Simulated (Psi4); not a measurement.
**GeF4 (tetrafluorogermane) at wB97X-V/def2-SVP**

Aim: the vertical ionisation energy of GeF4 (tetrafluorogermane) at wB97X-V/def2-SVP, from 2 runs. 

The calculation is run with Psi4 1.11.

10 further runs of the same task are left out: 7 that didn't finish, 3 set aside as unsound or not needed.

## Step 1: Starting point

GeF4 has 5 atoms, charge 0, and is taken as a singlet. As SMILES, `[F][Ge]([F])([F])[F]`. The shape is that of a PBE0-D4/def2-TZVP optimisation.

Bond lengths: F1–Ge2 1.691 Å, Ge2–F3 1.691 Å, Ge2–F4 1.692 Å, Ge2–F5 1.691 Å. Angles: F1–Ge2–F3 109.5°, F1–Ge2–F4 109.5°, F1–Ge2–F5 109.5°, F3–Ge2–F4 109.5°, F3–Ge2–F5 109.5°, F4–Ge2–F5 109.5°.

## Step 2: The energy at wB97X-V/def2-SVP

input.dat

```
memory 2.2 GB

molecule molecule1 {
  0 1
  F     -0.454480     0.095450     1.626500
  Ge     0.000000     0.000000     0.000000
  F      1.278170    -1.095570    -0.164850
  F     -1.316060    -0.525960    -0.923330
  F      0.492370     1.526090    -0.538320
  symmetry c1
}

set {
  puream               true
  e_convergence        1e-09
  d_convergence        1e-08
  scf_type             pk
  dft_radial_points    99
  dft_spherical_points 590
}

energy("wb97x-v/def2-SVP")
```

Run with:

```
$ psi4 -n 1 input.dat output.dat
```

output.dat:

```text
[...]
  Running in c1 symmetry.
[...]
  Nuclear repulsion =  453.504144493716979
[...]
  Multiplicity = 1
[...]
  Nalpha       = 34
  Nbeta        = 34
[...]
    Number of basis functions: 88
[...]
   @RKS iter   1: -2474.61855022231339   -2.80016e+00   2.56472e-02 ADIIS/DIIS
[...]
   @RKS iter  10: -2475.61085458340585   -4.09273e-12   7.09610e-09 DIIS
[...]
    Orbital Energies [Eh]
    ---------------------
    Doubly Occupied:
       1A   -398.659538     2A    -49.924478     3A    -44.450162
       4A    -44.450162     5A    -44.450161     6A    -24.798091
       7A    -24.798043     8A    -24.798042     9A    -24.798041
      10A     -6.461789    11A     -4.636714    12A     -4.636713
      13A     -4.636713    14A     -1.481972    15A     -1.481971
      16A     -1.481971    17A     -1.462610    18A     -1.462609
      19A     -1.347294    20A     -1.296083    21A     -1.296082
      22A     -1.296078    23A     -0.739524    24A     -0.639177
      25A     -0.639176    26A     -0.639173    27A     -0.578938
      28A     -0.578934    29A     -0.567246    30A     -0.567246
      31A     -0.567245    32A     -0.551437    33A     -0.551436
      34A     -0.551436
[...]
  @RKS Final Energy: -2475.61085458340585
   => Energetics <=
    Nuclear Repulsion Energy =            453.5041444937169786
    One-Electron Energy =               -4353.1801849897710781
    Two-Electron Energy =                1515.8790833322905200
    DFT Exchange-Correlation Energy =     -92.0973456488623441
    Empirical Dispersion Energy =           0.0000000000000000
    VV10 Nonlocal Energy =                  0.2834482292202887
    Total Energy =                      -2475.6108545834058532
[...]
 Multipole Moments:
 ------------------------------------------------------------------------------------
     Multipole            Electronic (a.u.)      Nuclear  (a.u.)        Total (a.u.)
 ------------------------------------------------------------------------------------
 L = 1.  Multiply by 2.5417464519 to convert [e a0] to [Debye]
 Dipole X            :         -0.0000005            0.0000000           -0.0000005
 Dipole Y            :         -0.0000156            0.0000072           -0.0000084
 Dipole Z            :         -0.0000006            0.0000000           -0.0000006
 Magnitude           :                                                    0.0000084
[...]
```

It took 30 s on 1 thread of Intel Xeon 6975P-C (Granite Rapids), shared host; peak memory 0.89 GiB.

## Step 3: The doublet cation at the same level

input.dat

```
memory 2200 mb

molecule mol {
  1 2
  F     -0.454480     0.095450     1.626500
  Ge     0.000000     0.000000     0.000000
  F      1.278170    -1.095570    -0.164850
  F     -1.316060    -0.525960    -0.923330
  F      0.492370     1.526090    -0.538320
  units angstrom
  symmetry c1
  no_reorient
  no_com
}

set {
  reference            uks
  puream               true
  e_convergence        1e-09
  d_convergence        1e-08
  scf_type             pk
  dft_radial_points    99
  dft_spherical_points 590
  maxiter              100
}

energy('wb97x-v/def2-SVP')
print_variables()
```

Run with:

```
$ psi4 -n 1 input.dat output.dat
```

output.dat:

```text
[...]
  Running in c1 symmetry.
[...]
  Nuclear repulsion =  453.504144493716979
[...]
  Multiplicity = 2
[...]
  Nalpha       = 34
  Nbeta        = 33
[...]
    Number of basis functions: 88
[...]
   @UKS iter   1: -2474.02224508279915   -2.20386e+00   2.58594e-02 DIIS/ADIIS
[...]
   @UKS iter  58: -2475.03577048343686   -3.41061e-11   9.32850e-09 DIIS
[...]
   @S^2 Observed:                7.572882778E-01
[...]
    Orbital Energies [Eh]
    ---------------------
    Alpha Occupied:
       1A   -398.951159     2A    -50.215743     3A    -44.741471
       4A    -44.741448     5A    -44.741448     6A    -25.116345
       7A    -25.116299     8A    -25.116294     9A    -25.116290
      10A     -6.753232    11A     -4.928172    12A     -4.928172
      13A     -4.928151    14A     -1.775218    15A     -1.775217
      16A     -1.775177    17A     -1.753842    18A     -1.753719
      19A     -1.653267    20A     -1.601843    21A     -1.601841
      22A     -1.601776    23A     -1.028679    24A     -0.936881
      25A     -0.936879    26A     -0.930866    27A     -0.895313
      28A     -0.874754    29A     -0.874754    30A     -0.872920
      31A     -0.871500    32A     -0.861419    33A     -0.850528
      34A     -0.850527
[...]
  @UKS Final Energy: -2475.03577048343686
   => Energetics <=
    Nuclear Repulsion Energy =            453.5041444937169786
    One-Electron Energy =               -4333.0972173872869462
    Two-Electron Energy =                1496.0800388074885632
    DFT Exchange-Correlation Energy =     -91.8032383105843053
    Empirical Dispersion Energy =           0.0000000000000000
    VV10 Nonlocal Energy =                  0.2805019132294710
    Total Energy =                      -2475.0357704834364085
[...]
 Multipole Moments:
 ------------------------------------------------------------------------------------
     Multipole            Electronic (a.u.)      Nuclear  (a.u.)        Total (a.u.)
 ------------------------------------------------------------------------------------
 L = 1.  Multiply by 2.5417464519 to convert [e a0] to [Debye]
 Dipole X            :          0.0000206           -0.0000000            0.0000206
 Dipole Y            :         -0.0001920            0.0001701           -0.0000219
 Dipole Z            :          0.0000424            0.0000000            0.0000424
 Magnitude           :                                                    0.0000520
[...]
```

Run time: 2.7 min. Hardware: 1 thread of Intel Xeon 6975P-C (Granite Rapids), shared host; peak memory 0.89 GiB.

## Step 4: What came out

At wB97X-V/def2-SVP:

```
                                          quantity           value
                        singlet GeF4: total energy  -2475.61085 Eh
                       singlet GeF4: dipole moment          0.00 D
                         singlet GeF4: HOMO energy       -15.01 eV
                         singlet GeF4: LUMO energy         0.78 eV
                       singlet GeF4: HOMO–LUMO gap        15.78 eV
                      doublet cation: total energy  -2475.03577 Eh
doublet cation: HOMO energy (highest over α and β)       -21.84 eV
 doublet cation: LUMO energy (lowest over α and β)       -16.29 eV
                              doublet cation: ⟨S²⟩           0.757
vertical ionisation energy (to the doublet cation)       15.649 eV
```

The vertical ionisation energy comes to 15.65 eV (1510 kJ/mol). The negative HOMO energy of the first species, 15.01 eV, lies 0.64 eV below that difference.
